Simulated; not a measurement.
# A two-dimensional sheet of GaP of the honeycomb type: a line through an energy map

One line of a two-coordinate grid on a two-dimensional sheet of GaP of the honeycomb type (2 atoms in the cell): lattice constant a of the sheet (both vectors scaled alike) is varied, at buckling: height of Ga1 above P2 = 0.000 Å.

Computed with an electronic-structure code (DFT PBE, scalar-relativistic, plane waves, PAW, unless a step's input says otherwise).

29 further runs of the same task are left out: 29 set aside as unsound or not needed.

## (1) The structure to begin with

Symmetry: P-6m2, No. 187, hexagonal system. Conventional cell: a = 3.702 Å, b = 3.702 Å, c = 28.000 Å, α = 90.00°, β = 90.00°, γ = 120.00°. Ga (site symmetry -6m2) is surrounded by 3 P at 2.14 Å. Around P (site symmetry -6m2) lie 3 Ga at 2.14 Å.

Coordinates:

```
CELL_PARAMETERS angstrom
3.70200 0.00000 0.00000
-1.85100 3.20603 0.00000
0.00000 0.00000 28.00000
ATOMIC_POSITIONS crystal
Ga 0.33333 0.66667 0.50000
P 0.66667 0.33333 0.50000
```

This is the geometry of the first run shown, built on a cell relaxed beforehand with the same method.

## (2) The scan

Atoms count from 1 in the order of the input.

The lattice constant and the buckling of a sheet are varied, nothing relaxed.

First coordinate, lattice constant a of the sheet (both vectors scaled alike): 8 values from 3.702 to 4.053 Å. Second coordinate, buckling: height of Ga1 above P2: 8 values from 0.000 to 1.000 Å.

Nothing else is relaxed. Points are written as (first, second).

## (3) Point (3.702 Å, 0.000 Å)

The sheet is isolated along c: the input cuts the Coulomb interaction between periodic copies.

The input, input.yaml:

```yaml
crystal:
  lattice:
    - [3.702, 0.0, 0.0]
    - [-1.851, 3.2060260448, 0.0]
    - [0.0, 0.0, 28.0]
  atoms:
    - { symbol: Ga, position: [0.3333333333, 0.6666666667, 0.5] }
    - { symbol: P, position: [0.6666666667, 0.3333333333, 0.5] }
  periodic: [true, true, false]
basis:
  ecutwfc: 420
kpoints:
  mp_grid: { grid: [9, 9, 1] }
hamiltonian:
  xc: pbe
scf:
  occupations: { method: gaussian, width: 0.02 }
output:
  forces: true
  stress: true
  eigenvalues: true
```

The run is started by

```console
$ dft run input.yaml --threads 1 --pin off --max-ram 3072MiB --backend cpu --events-out ev --progress --plain --runs-dir out
```

Standard output:

```text
Warning: RAYON_NUM_THREADS=1 ignored (pool sized by the plan → 1); use --threads N
Engine: dft, x86_64-unknown-linux-gnu
Pseudopotentials: kind: paw
Pseudopotential: Ga, paw, valence charge 13, recommended cutoff 420 eV (normal), Ga.paw
Pseudopotential: P, paw, valence charge 5, recommended cutoff 420 eV (normal), P.paw
Functional definition: PBE
  parameter kappa = 0.804
  parameter beta = 0.06672455060314922
  exchange = pbe_x(kappa = kappa, mu = beta*pi^2/3)
  correlation = pbe_c(beta = beta)
Crystal: 2 atoms, lattice volume = 332.324 Å³
Basis set: ecut = 420 eV, 6525 PW (Γ), exchange–correlation on 50×50×384 points (8 copies of the dense FFT grid, shifted against one another)
Bands: 13, of which v1, the nominal top of the filled ones, is band 9 counted from 1 (8 counted from 0)
Symmetry: 12 space group operations
Space group: P-6m2 (ITA 187), of the structure as read, at distance tolerance 6.9e-5 Å
k-points: 12 of 81 (time reversal used)
Non-local potential: Ga, projectors of the file, l = 0: 2, l = 1: 2, l = 2: 3, l = 3: 1
Non-local potential: P, projectors of the file, l = 0: 2, l = 1: 2, l = 2: 2
PAW form: soft (Blöchl's): semilocal exchange-correlation on the pseudo side does not see the compensation charge
PAW one-centre angular grid: Ga, 590 points (default); XC on 64 Gauss nodes
PAW one-centre angular grid: P, 110 points (default); XC on 64 Gauss nodes
Initial density: superposition of atomic densities (neutral atoms: chi_scale 0, normalization atom), corrected by the library's trained network
Initial wavefunctions: pseudopotential atomic-orbital guess
Functional: x = pbe(κ = 0.804, μ = 0.2195149727645171), c = pbe(β = 0.06672455060314922)
SCF iter   1: F=—  HF=-4538.349249 eV  |F-HF|=—  |Δ(HF+E_count)|=         —  Δρ=1.07e-3  dr2=7.10e-3  ethr=1.77e-3  ⟨swp⟩=11.4  Hψ=1436  notcnv=0
preconditioner: auto → none  [insulator: Δε(μ)=2.359 eV  Ē_g=15.242 eV  σ=0.020 eV  W_gap=1.00  n_scr=14 (ndim 8)  ℏωp=8.6 eV  f_vac=0.828  D(μ)=0.00/eV (n_scr^D=0)  ε∞_Penn≈1.3]
SCF iter   2: F=—  HF=-4538.348777 eV  |F-HF|=—  |Δ(HF+E_count)|=   4.72e-4  Δρ=3.35e-4  dr2=4.95e-4  ethr=3.94e-5  ⟨swp⟩=5.0  Hψ=518  notcnv=0
SCF iter   3: F=—  HF=-4538.348869 eV  |F-HF|=—  |Δ(HF+E_count)|=   9.16e-5  Δρ=1.54e-4  dr2=9.71e-5  ethr=2.75e-6  ⟨swp⟩=3.1  Hψ=345  notcnv=0
SCF iter   4: F=—  HF=-4538.348949 eV  |F-HF|=—  |Δ(HF+E_count)|=   8.05e-5  Δρ=7.65e-5  dr2=1.37e-5  ethr=5.40e-7  ⟨swp⟩=2.8  Hψ=336  notcnv=0
SCF iter   5: F=—  HF=-4538.348953 eV  |F-HF|=—  |Δ(HF+E_count)|=   4.02e-6  Δρ=1.48e-5  dr2=5.73e-7  ethr=7.59e-8  ⟨swp⟩=3.2  Hψ=439  notcnv=0
SCF iter   6: F=-4538.348956 eV  HF=-4538.348956 eV  |F-HF|=1.09e-8  |Δ(HF+E_count)|=   2.47e-6  Δρ=1.98e-6  dr2=1.11e-8  ethr=5.56e-10  ⟨swp⟩=14.5  Hψ=1125  notcnv=0
SCF 1 converged in 6 iterations: F = -4538.348956 eV  dr2 = 1.11e-8
SCF converged after 6 iterations
Free energy (F): -4538.348956 eV
Harris-Foulkes:  -4538.348956 eV  (|F-HF|=1.09e-8)
Internal energy: -4538.348956 eV  (E = F + TS)
E sigma→0 (E₀):  -4538.348956 eV
Fermi energy:    -4.062685 eV
--- Per-component energies (eV) ---
  E_band       = -279.494918
  E_kinetic    = 189.205491
  E_local      = -17933.071817  (includes V_loc(G=0)·N_el)
  E_nonlocal   = 457.970243
  E_hartree    = 8770.657862
  E_xc         = -132.153251
  E_vxc        = -120.586344  (∫ρ·V_xc dr)
  E_paw        = -2555.839863  (= ΣΔE_a)
  E_vpaw       = -414.325722  (= ΣTr[D̂ρ^β])
  E_aug_tail   = -0.000112  (compensation charges beyond the density's cutoff)
  E_ewald      = 6664.882492
  E_smearing   = -0.000000  (= −TS)
  E_closure    = -0.000000  (closes the sum)
  Σ components = -4538.348956   (vs F -4538.348956, Δ=0.00e0)
--- Forces (eV/Å), atoms counted from 1 ---
  atom   1  Ga     0.00000000     0.00000000     0.00000000
  atom   2  P     -0.00000000    -0.00000000     0.00000000
  max |Σ_I F_I| component: 1.85e-17 eV/Å
--- 2D stress c σ (N/m, compression-positive) ---
        8.040362      -0.000000       0.000000
       -0.000000       8.040362       0.000000
        0.000000       0.000000       0.000000
  P = ½ c Tr σ = 8.0404 N/m
--- Band table (eV; the first three rows and the last of 12) ---
  k-point 0: bands = ["-20.1198", "-19.9469", "-19.9469", "-19.7680", "-19.7680", "-17.0246", "-7.9091", "-5.8111", "-5.8111", "-2.5071", "-1.0997", "-0.3465", "-0.3465"]
  k-point 1: bands = ["-20.1081", "-19.9429", "-19.9356", "-19.7724", "-19.7689", "-16.8901", "-7.7496", "-6.9422", "-6.1145", "-1.8354", "-0.9310 (-0.9311°)", "-0.1946", "-0.1493"]
  k-point 2: bands = ["-20.0909", "-19.9239", "-19.9070", "-19.7833", "-19.7712", "-16.4854", "-8.8393", "-7.2865", "-6.7275", "-1.9525", "-0.5342 (-0.5343°)", "-0.0845", "0.7283"]
  k-point 11: bands = ["-20.0496", "-19.8788", "-19.8608", "-19.7988", "-19.7868", "-14.5603", "-12.0362", "-9.6735", "-5.2735", "-2.8518", "0.7031", "1.4259", "2.6452"]
  ° read free of the cell's end (the report's vacuum.weakly_bound_levels)
```

Run time: 6.5 s. Hardware: 1 thread of Intel Xeon Platinum 8259CL at 2.50GHz (Skylake/Cascade Lake), shared host; peak memory 0.48 GiB.

From the log: gap on the mesh 2.42 eV; ionisation potential 5.27 eV; electron affinity 2.85 eV.

## (4) The run at (3.753 Å, 0.000 Å)

Changes to input.yaml since step 3:

```diff
@@ -2,4 +2,4 @@
   lattice:
-    - [3.702, 0.0, 0.0]
-    - [-1.851, 3.2060260448, 0.0]
+    - [3.753, 0.0, 0.0]
+    - [-1.8765, 3.2501933404, 0.0]
     - [0.0, 0.0, 28.0]
```

The run is started by

```console
$ dft run input.yaml --threads 1 --pin off --max-ram 3072MiB --backend cpu --events-out ev --progress --plain --runs-dir out
```

Standard output:

```text
[... 31 lines left out ...]
SCF 1 converged in 6 iterations: F = -4538.489203 eV  dr2 = 1.69e-8
SCF converged after 6 iterations
Free energy (F): -4538.489203 eV
Harris-Foulkes:  -4538.489203 eV  (|F-HF|=1.21e-9)
Internal energy: -4538.489203 eV  (E = F + TS)
E sigma→0 (E₀):  -4538.489203 eV
Fermi energy:    -4.096151 eV
--- Per-component energies (eV) ---
  E_band       = -279.354643
  E_kinetic    = 187.924283
  E_local      = -17519.808585  (includes V_loc(G=0)·N_el)
  E_nonlocal   = 458.019361
  E_hartree    = 8564.736834
  E_xc         = -131.472765
  E_vxc        = -119.709929  (∫ρ·V_xc dr)
  E_paw        = -2556.325501  (= ΣΔE_a)
  E_vpaw       = -415.255150  (= ΣTr[D̂ρ^β])
  E_aug_tail   = -0.000118  (compensation charges beyond the density's cutoff)
  E_ewald      = 6458.437286
  E_smearing   = -0.000000  (= −TS)
  E_closure    = -0.000000  (closes the sum)
  Σ components = -4538.489203   (vs F -4538.489203, Δ=0.00e0)
--- Forces (eV/Å), atoms counted from 1 ---
  atom   1  Ga    -0.00000000    -0.00000000     0.00000000
  atom   2  P      0.00000000     0.00000000     0.00000000
  max |Σ_I F_I| component: 7.40e-17 eV/Å
--- 2D stress c σ (N/m, compression-positive) ---
        5.670123       0.000000       0.000000
        0.000000       5.670123       0.000000
        0.000000       0.000000       0.000000
  P = ½ c Tr σ = 5.6701 N/m
--- Band table (eV; the first three rows and the last of 12) ---
  k-point 0: bands = ["-20.1054", "-19.9452", "-19.9452", "-19.7980", "-19.7980", "-16.9029", "-7.8004", "-5.9067", "-5.9067", "-2.9025", "-1.1068", "-0.4568", "-0.4568"]
  k-point 1: bands = ["-20.0951", "-19.9431", "-19.9352", "-19.8017", "-19.7988", "-16.7708", "-7.6472", "-7.0375", "-6.1916", "-2.1516", "-0.9530 (-0.9530°)", "-0.3536", "-0.1621"]
  k-point 2: bands = ["-20.0785", "-19.9311", "-19.9099", "-19.8111", "-19.8007", "-16.3763", "-8.8873", "-7.2026", "-6.7714", "-2.1460", "-0.5403 (-0.5403°)", "-0.1901", "0.6838"]
  k-point 11: bands = ["-20.0365", "-19.9024", "-19.8688", "-19.8246", "-19.8142", "-14.5565", "-11.9771", "-9.5604", "-5.2899", "-2.8748", "0.6841", "1.1370", "2.4827"]
  ° read free of the cell's end (the report's vacuum.weakly_bound_levels)
```

Wall time 5.8 s (1 thread of Intel Xeon Platinum 8259CL at 2.50GHz (Skylake/Cascade Lake), shared host); peak memory 0.5 GiB.

From the log: gap on the mesh 2.39 eV; ionisation potential 5.29 eV; electron affinity 2.90 eV.

## (5) Grid point (3.803 Å, 0.000 Å)

Changes to input.yaml since step 4:

```diff
@@ -2,4 +2,4 @@
   lattice:
-    - [3.753, 0.0, 0.0]
-    - [-1.8765, 3.2501933404, 0.0]
+    - [3.803, 0.0, 0.0]
+    - [-1.9015, 3.2934946106, 0.0]
     - [0.0, 0.0, 28.0]
```

The run is started by

```console
$ dft run input.yaml --threads 1 --pin off --max-ram 3072MiB --backend cpu --events-out ev --progress --plain --runs-dir out
```

Standard output:

```text
[... 33 lines left out ...]
SCF 1 converged in 7 iterations: F = -4538.583923 eV  dr2 = 8.99e-10
SCF converged after 7 iterations
an eigenvalue changed by more than its tolerance at an iteration that met the thresholds in force, so the SCF went on 1 time: the last check found none over its tolerance
Free energy (F): -4538.583923 eV
Harris-Foulkes:  -4538.583923 eV  (|F-HF|=2.80e-9)
Internal energy: -4538.583923 eV  (E = F + TS)
E sigma→0 (E₀):  -4538.583923 eV
Fermi energy:    -4.293019 eV
--- Per-component energies (eV) ---
  E_band       = -279.264094
  E_kinetic    = 186.743586
  E_local      = -17131.275594  (includes V_loc(G=0)·N_el)
  E_nonlocal   = 458.061847
  E_hartree    = 8371.085410
  E_xc         = -130.843149
  E_vxc        = -118.895889  (∫ρ·V_xc dr)
  E_paw        = -2556.748594  (= ΣΔE_a)
  E_vpaw       = -416.070111  (= ΣTr[D̂ρ^β])
  E_aug_tail   = -0.000120  (compensation charges beyond the density's cutoff)
  E_ewald      = 6264.392692
  E_smearing   = -0.000000  (= −TS)
  E_closure    = -0.000000  (closes the sum)
  Σ components = -4538.583923   (vs F -4538.583923, Δ=0.00e0)
--- Forces (eV/Å), atoms counted from 1 ---
  atom   1  Ga     0.00000000    -0.00000000     0.00000000
  atom   2  P      0.00000000     0.00000000     0.00000000
  max |Σ_I F_I| component: 7.40e-17 eV/Å
--- 2D stress c σ (N/m, compression-positive) ---
        3.659976       0.000000       0.000000
        0.000000       3.659976       0.000000
        0.000000       0.000000       0.000000
  P = ½ c Tr σ = 3.6600 N/m
--- Band table (eV; the first three rows and the last of 12) ---
  k-point 0: bands = ["-20.1015", "-19.9508", "-19.9508", "-19.8314", "-19.8314", "-16.7827", "-7.6976", "-5.9900", "-5.9900", "-3.2832", "-1.1048", "-0.5597", "-0.5597"]
  k-point 1: bands = ["-20.0922", "-19.9504", "-19.9421", "-19.8346", "-19.8321", "-16.6534", "-7.5502", "-7.1247", "-6.2580", "-2.4708", "-0.9648 (-0.9649°)", "-0.4859", "-0.1798"]
  k-point 2: bands = ["-20.0759", "-19.9441", "-19.9197", "-19.8428", "-19.8338", "-16.2699", "-8.9302", "-7.1229", "-6.8075", "-2.3368", "-0.5483 (-0.5484°)", "-0.2968", "0.6422"]
  k-point 11: bands = ["-20.0318", "-19.9299", "-19.8831", "-19.8545", "-19.8454", "-14.5489", "-11.9186", "-9.4520", "-5.3030", "-2.8967", "0.6669", "0.8581", "2.3332"]
  ° read free of the cell's end (the report's vacuum.weakly_bound_levels)
```

It took 7.5 s on 1 thread of Intel Xeon Platinum 8259CL at 2.50GHz (Skylake/Cascade Lake), shared host; peak memory 0.49 GiB.

From the log: gap on the mesh 2.02 eV; ionisation potential 5.30 eV; electron affinity 3.28 eV.

## (6) Point (3.853 Å, 0.000 Å)

Changes to input.yaml since step 5:

```diff
@@ -2,4 +2,4 @@
   lattice:
-    - [3.803, 0.0, 0.0]
-    - [-1.9015, 3.2934946106, 0.0]
+    - [3.853, 0.0, 0.0]
+    - [-1.9265, 3.3367958808, 0.0]
     - [0.0, 0.0, 28.0]
```

The run is started by

```console
$ dft run input.yaml --threads 1 --pin off --max-ram 3072MiB --backend cpu --events-out ev --progress --plain --runs-dir out
```

Standard output:

```text
Warning: RAYON_NUM_THREADS=1 ignored (pool sized by the plan → 1); use --threads N
[... 9 set-up lines as earlier in the session ...]
Crystal: 2 atoms, lattice volume = 359.987 Å³
Basis set: ecut = 420 eV, 7053 PW (Γ), exchange–correlation on 54×54×384 points (8 copies of the dense FFT grid, shifted against one another)
Bands: 13, of which v1, the nominal top of the filled ones, is band 9 counted from 1 (8 counted from 0)
[... 1 set-up line as earlier in the session ...]
Space group: P-6m2 (ITA 187), of the structure as read, at distance tolerance 7.1e-5 Å
k-points: 12 of 81 (time reversal used)
[... 8 set-up lines as earlier in the session ...]
SCF iter   1: F=—  HF=-4538.643480 eV  |F-HF|=—  |Δ(HF+E_count)|=         —  Δρ=1.21e-3  dr2=1.09e-2  ethr=1.77e-3  ⟨swp⟩=10.2  Hψ=1340  notcnv=0
preconditioner: auto → none  [insulator: Δε(μ)=1.624 eV  Ē_g=14.959 eV  σ=0.020 eV  W_gap=1.00  n_scr=14 (ndim 8)  ℏωp=8.3 eV  f_vac=0.827  D(μ)=0.00/eV (n_scr^D=0)  ε∞_Penn≈1.3]
SCF iter   2: F=—  HF=-4538.641050 eV  |F-HF|=—  |Δ(HF+E_count)|=   2.43e-3  Δρ=4.06e-4  dr2=9.79e-4  ethr=6.07e-5  ⟨swp⟩=4.8  Hψ=517  notcnv=0
SCF iter   3: F=—  HF=-4538.641041 eV  |F-HF|=—  |Δ(HF+E_count)|=   9.94e-6  Δρ=1.96e-4  dr2=1.96e-4  ethr=5.44e-6  ⟨swp⟩=2.5  Hψ=331  notcnv=0
SCF iter   4: F=—  HF=-4538.641154 eV  |F-HF|=—  |Δ(HF+E_count)|=   1.14e-4  Δρ=1.01e-4  dr2=3.62e-5  ethr=1.09e-6  ⟨swp⟩=3.1  Hψ=373  notcnv=0
SCF iter   5: F=—  HF=-4538.641207 eV  |F-HF|=—  |Δ(HF+E_count)|=   5.26e-5  Δρ=2.17e-5  dr2=1.43e-6  ethr=2.01e-7  ⟨swp⟩=2.8  Hψ=343  notcnv=0
iter 6 met the thresholds in force, and the SCF goes on: an eigenvalue changes by 12.35 meV, over its tolerance of 10.00 meV (output.eigenvalues, Limitations)
SCF iter   6: F=-4538.641216 eV  HF=-4538.641216 eV  |F-HF|=1.15e-7  |Δ(HF+E_count)|=   9.13e-6  Δρ=3.86e-6  dr2=4.72e-8  ethr=5.56e-10  ⟨swp⟩=9.6  Hψ=1201  notcnv=0
SCF iter   7: F=-4538.641216 eV  HF=-4538.641216 eV  |F-HF|=7.67e-9  |Δ(HF+E_count)|=   1.34e-7  Δρ=5.68e-7  dr2=1.16e-9  ethr=2.62e-10  ⟨swp⟩=6.6  Hψ=786  notcnv=0
SCF 1 converged in 7 iterations: F = -4538.641216 eV  dr2 = 1.16e-9
SCF converged after 7 iterations
an eigenvalue changed by more than its tolerance at an iteration that met the thresholds in force, so the SCF went on 1 time: the last check found none over its tolerance
Free energy (F): -4538.641216 eV
Harris-Foulkes:  -4538.641216 eV  (|F-HF|=7.67e-9)
Internal energy: -4538.641216 eV  (E = F + TS)
E sigma→0 (E₀):  -4538.641216 eV
Fermi energy:    -4.482912 eV
--- Per-component energies (eV) ---
  E_band       = -279.212412
  E_kinetic    = 185.634152
  E_local      = -16758.335585  (includes V_loc(G=0)·N_el)
  E_nonlocal   = 458.097405
  E_hartree    = 8185.154076
  E_xc         = -130.249724
  E_vxc        = -118.125553  (∫ρ·V_xc dr)
  E_paw        = -2557.121358  (= ΣΔE_a)
  E_vpaw       = -416.791084  (= ΣTr[D̂ρ^β])
  E_aug_tail   = -0.000115  (compensation charges beyond the density's cutoff)
  E_ewald      = 6078.179932
  E_smearing   = -0.000000  (= −TS)
  E_closure    = -0.000000  (closes the sum)
  Σ components = -4538.641216   (vs F -4538.641216, Δ=0.00e0)
--- Forces (eV/Å), atoms counted from 1 ---
  atom   1  Ga     0.00000000    -0.00000000    -0.00000000
  atom   2  P      0.00000000     0.00000000     0.00000000
  max |Σ_I F_I| component: 9.18e-19 eV/Å
--- 2D stress c σ (N/m, compression-positive) ---
        1.925493       0.000000       0.000000
        0.000000       1.925493       0.000000
        0.000000       0.000000       0.000000
  P = ½ c Tr σ = 1.9255 N/m
--- Band table (eV; the first three rows and the last of 12) ---
  k-point 0: bands = ["-20.1060", "-19.9626", "-19.9626", "-19.8679", "-19.8679", "-16.6625", "-7.5982", "-6.0638", "-6.0638", "-3.6525", "-1.0982", "-0.6580", "-0.6580"]
  k-point 1: bands = ["-20.0976", "-19.9634", "-19.9549", "-19.8707", "-19.8685", "-16.5365", "-7.4565", "-7.2067", "-6.3163", "-2.7873", "-0.9749 (-0.9749°)", "-0.5987", "-0.2007"]
  k-point 2: bands = ["-20.0814", "-19.9617", "-19.9351", "-19.8777", "-19.8699", "-16.1647", "-8.9698", "-7.0457", "-6.8373", "-2.5287", "-0.5592 (-0.5592°)", "-0.4049", "0.5964"]
  k-point 11: bands = ["-20.0341", "-19.9609", "-19.9027", "-19.8878", "-19.8799", "-14.5382", "-11.8599", "-9.3462", "-5.3135", "-2.9182", "0.5841", "0.6506", "2.1922"]
  ° read free of the cell's end (the report's vacuum.weakly_bound_levels)
```

Run time: 7.6 s. Hardware: 1 thread of Intel Xeon Platinum 8259CL at 2.50GHz (Skylake/Cascade Lake), shared host; peak memory 0.49 GiB.

This gives gap on the mesh 1.66 eV; ionisation potential 5.31 eV; electron affinity 3.65 eV.

(Continued in part 2 of 2.)
